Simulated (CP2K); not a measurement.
# CH3AlClFSi (SMILES F[Si]1(Cl)[CH2][AlH]1): GFN2-xTB

What is the energy difference between two shapes of CH3AlClFSi at GFN2-xTB? 

The results are computed with CP2K 2026.2.

2 further runs of the same task are left out: 2 set aside as unsound or not needed.

### 1 The molecule

CH3AlClFSi: 8 atoms, total charge 0, spin state singlet. SMILES: `F[Si]1(Cl)[CH2][AlH]1`. The shape comes from GFN2-xTB, which is rough for such elements, and wasn't checked as a minimum.

Bond lengths: F1–Si2 1.633 Å, Si2–Cl3 2.045 Å, Si2–Al5 2.384 Å, C4–Al5 1.974 Å, C4–H6 1.091 Å, C4–H7 1.096 Å, Al5–H8 1.581 Å. Angles: F1–Si2–Cl3 101.1°, F1–Si2–Al5 107.7°, Cl3–Si2–Al5 150.3°, Si2–Al5–C4 56.2°, Si2–Al5–H8 146.5°, C4–Al5–H8 156.3°, Al5–C4–H6 128.9°, Al5–C4–H7 116.3°, H6–C4–H7 106.5°. A long bond or contact: Si2–C4 2.084 Å.

### 2 Energy and forces at GFN2-xTB

The input, run.inp:

```
&GLOBAL
 PROJECT_NAME run
 RUN_TYPE ENERGY_FORCE
 PRINT_LEVEL MEDIUM
&END GLOBAL

&FORCE_EVAL
 METHOD Quickstep
 &DFT
  &QS
   METHOD XTB
   EPS_DEFAULT 1.0E-10
   &XTB
    GFN_TYPE TBLITE
    &TBLITE
     METHOD GFN2
    &END TBLITE
    CHECK_ATOMIC_CHARGES F
   &END XTB
  &END QS
  # isolated system
  &POISSON
   PERIODIC NONE
   POISSON_SOLVER ANALYTIC
  &END POISSON
  &SCF
   SCF_GUESS ATOMIC
   EPS_SCF 1.0E-07
   MAX_SCF 150
   ADDED_MOS 4
   &DIAGONALIZATION
    ALGORITHM STANDARD
   &END DIAGONALIZATION
   &MIXING
    METHOD DIRECT_P_MIXING
    ALPHA 0.4
   &END MIXING
  &END SCF
  &PRINT
   &MOMENTS
    PERIODIC F
    REFERENCE COM
    MAX_MOMENT 1
   &END MOMENTS
   &MO ON
    ENERGIES T
    OCCUPATION_NUMBERS T
    NDIGITS 6
    &EACH
     QS_SCF 0
    &END EACH
    ADD_LAST NUMERIC
   &END MO
   &HIRSHFELD OFF
   &END HIRSHFELD
  &END PRINT
 &END DFT
 # atoms, cell and kinds
 &SUBSYS
  # box in angstrom
  &CELL
   ABC 17.1 14.9 15.7
   PERIODIC NONE
  &END CELL
  &COORD
   SCALED T
   F    0.49512427   0.40254161   0.61779490
   Si   0.53073772   0.42494362   0.52364459
   Cl   0.64770497   0.40674362   0.54459745
   C    0.49546930   0.55773289   0.50720828
   Al   0.42649386   0.48070872   0.43779936
   H    0.48177924   0.59517718   0.56506688
   H    0.53888918   0.59745839   0.47235860
   H    0.35229503   0.45673490   0.38220510
  &END COORD
 &END SUBSYS
 # extra output
 &PRINT
  &FORCES ON
  &END FORCES
 &END PRINT
&END FORCE_EVAL
```

Launch:

```sh
OMP_NUM_THREADS=1 cp2k.psmp -i run.inp -o run.out
```

Log:

```text
CP2K| version string:                                       CP2K version 2026.2
[...]
 GLOBAL| Method name                                                        CP2K
[...]
 GLOBAL| Run type                                                   ENERGY_FORCE
[...]
                             - Atoms:                                          8
[...]
                             - Spherical basis functions:                     38
[...]
 Number of electrons:                                                         28
[...]
  *** SCF run converged in    26 steps ***
[...]
  Fermi energy:                                                -0.30269687539915
[...]
 TB_DIPOLE| Moment [Debye]         -1.75959422       0.33992775      -2.91110342
 TB_DIPOLE| Derivative [a.u.]       0.00000000       0.00000000       0.00000000
[...]
 ENERGY| Total FORCE_EVAL ( QS ) energy [hartree]            -15.775034045530496
 FORCES| Atomic forces [hartree/bohr]
 FORCES|   Atom     x               y               z               |f|
 FORCES|      1 -3.60147029E-05 -4.66803142E-05  1.23562480E-04   1.36907987E-04
 FORCES|      2  3.51754070E-04 -1.88696025E-05  2.38427193E-05   3.53065805E-04
 FORCES|      3 -3.38834619E-04  4.73087971E-05 -5.10218006E-05   3.45904966E-04
 FORCES|      4  2.44082357E-04 -1.92257749E-04 -3.58631793E-04   4.74506061E-04
 FORCES|      5  7.48351706E-05  6.53999259E-05 -1.23097567E-05   1.00144811E-04
 FORCES|      6 -7.72008587E-05  1.17271641E-04  2.32065494E-04   2.71232380E-04
 FORCES|      7 -1.23929543E-04  4.71543068E-05  6.09012937E-05   1.45914454E-04
 FORCES|      8 -9.46918741E-05 -1.93270056E-05 -1.84086363E-05   9.83817161E-05
 FORCES| Sum     1.74827600E-18  3.93497626E-17  5.98750650E-17
 FORCES| Total atomic force                                       7.16692660E-17
[...]
```

Run time: 1.2 s. Hardware: 1 thread of Intel Xeon Platinum 8488C (Sapphire Rapids), shared host; peak memory 0.19 GiB.

### 3 The distorted shape, same level

The input, run.inp:

```
&GLOBAL
  PROJECT_NAME run
  RUN_TYPE ENERGY_FORCE
  PRINT_LEVEL MEDIUM
&END

&FORCE_EVAL
  METHOD Quickstep
  &DFT
    CHARGE 0
    MULTIPLICITY 1
    # Quickstep
    &QS
      METHOD XTB
      EPS_DEFAULT 1.0E-10
      &XTB
        GFN_TYPE TBLITE
        &TBLITE
          METHOD GFN2
        &END
        CHECK_ATOMIC_CHARGES F
      &END
    &END
    # no periodic images
    &POISSON
      PERIODIC NONE
      POISSON_SOLVER ANALYTIC
    &END
    # SCF settings
    &SCF
      SCF_GUESS ATOMIC
      EPS_SCF 1.0E-07
      MAX_SCF 150
      ADDED_MOS 4
      &DIAGONALIZATION
        ALGORITHM STANDARD
      &END
      &MIXING
        METHOD DIRECT_P_MIXING
        ALPHA 0.4
      &END
    &END
    # extra output
    &PRINT
      &MOMENTS
        PERIODIC F
        REFERENCE COM
        MAX_MOMENT 1
      &END
      &MO ON
        ENERGIES T
        OCCUPATION_NUMBERS T
        NDIGITS 6
        &EACH
          QS_SCF 0
        &END
        ADD_LAST NUMERIC
      &END
      &HIRSHFELD OFF
      &END
    &END
  &END
  &SUBSYS
    &CELL
      ABC [angstrom] 17 15 15.7
      PERIODIC NONE
    &END
    &COORD
      SCALED T
      F    0.50048888   0.40416327   0.61775076
      Si   0.53333688   0.42590073   0.52638586
      Cl   0.64747824   0.40163667   0.54970331
      C    0.50072518   0.55636220   0.51152656
      Al   0.43477047   0.47625153   0.44136013
      H    0.48946200   0.58904167   0.56635229
      H    0.54182865   0.59836333   0.47693013
      H    0.35252176   0.45714907   0.38224924
    &END
  &END
  &PRINT
    &FORCES ON
    &END
  &END
&END
```

Launch:

```sh
OMP_NUM_THREADS=1 cp2k.psmp -i run.inp > run.out 2>&1
```

Log:

```text
CP2K| version string:                                       CP2K version 2026.2
[...]
 GLOBAL| Method name                                                        CP2K
[...]
 GLOBAL| Run type                                                   ENERGY_FORCE
[...]
                             - Atoms:                                          8
[...]
                             - Spherical basis functions:                     38
[...]
 Number of electrons:                                                         28
[...]
  *** SCF run converged in    25 steps ***
[...]
  Fermi energy:                                                -0.30263528328831
[...]
 TB_DIPOLE| Moment [Debye]         -1.04194430       0.26267082      -2.28959804
 TB_DIPOLE| Derivative [a.u.]       0.00000000       0.00000000       0.00000000
[...]
 ENERGY| Total FORCE_EVAL ( QS ) energy [hartree]            -15.761535483295363
 FORCES| Atomic forces [hartree/bohr]
 FORCES|   Atom     x               y               z               |f|
 FORCES|      1 -1.64428812E-02 -7.08577374E-03  3.04117192E-02   3.52909223E-02
 FORCES|      2  3.26371113E-02 -6.42980307E-03 -9.00547240E-03   3.44618910E-02
 FORCES|      3  1.24321392E-02 -1.84333884E-03 -8.61414383E-04   1.25975402E-02
 FORCES|      4  7.92161363E-03 -2.75988113E-02 -4.99743284E-02   5.76357514E-02
 FORCES|      5 -4.35419549E-02  1.19383233E-02 -3.02534366E-02   5.43479147E-02
 FORCES|      6 -1.49775649E-02  2.96214197E-02  5.53742076E-02   6.45605051E-02
 FORCES|      7  6.94513241E-03  7.84762754E-04 -5.20537072E-03   8.71473471E-03
 FORCES|      8  1.50264045E-02  6.13221132E-04  9.51409568E-03   1.77956986E-02
 FORCES| Sum    -5.89805982E-17  1.31188463E-17  8.67361738E-18
 FORCES| Total atomic force                                       6.10413526E-17
[...]
```

Run time: 0.99 s. Hardware: 1 thread of Intel Xeon Platinum 8488C (Sapphire Rapids), shared host; peak memory 0.19 GiB.

### 4 Summary of results

At GFN2-xTB:

```
                                                  quantity         value
                                 first shape: total energy  -15.77503 Eh
    first shape: dipole moment (from atomic charges alone)        3.42 D
                                  first shape: HOMO energy      -9.59 eV
                                  first shape: LUMO energy      -7.34 eV
                                first shape: HOMO–LUMO gap       2.25 eV
                     first shape: largest force on an atom    0.024 eV/Å
                             distorted shape: total energy  -15.76154 Eh
distorted shape: dipole moment (from atomic charges alone)        2.53 D
                              distorted shape: HOMO energy      -9.73 eV
                              distorted shape: LUMO energy      -7.34 eV
                            distorted shape: HOMO–LUMO gap       2.39 eV
                 distorted shape: largest force on an atom    3.320 eV/Å
                    energy change with the atoms displaced      0.367 eV
```

With the atoms displaced the energy rises by 0.37 eV (35.4 kJ/mol). The dipole (first shape) comes from point charges on the atoms alone, without atomic dipoles, so it is partial. The dipole (distorted shape) comes from point charges on the atoms alone, without atomic dipoles, so it is partial.
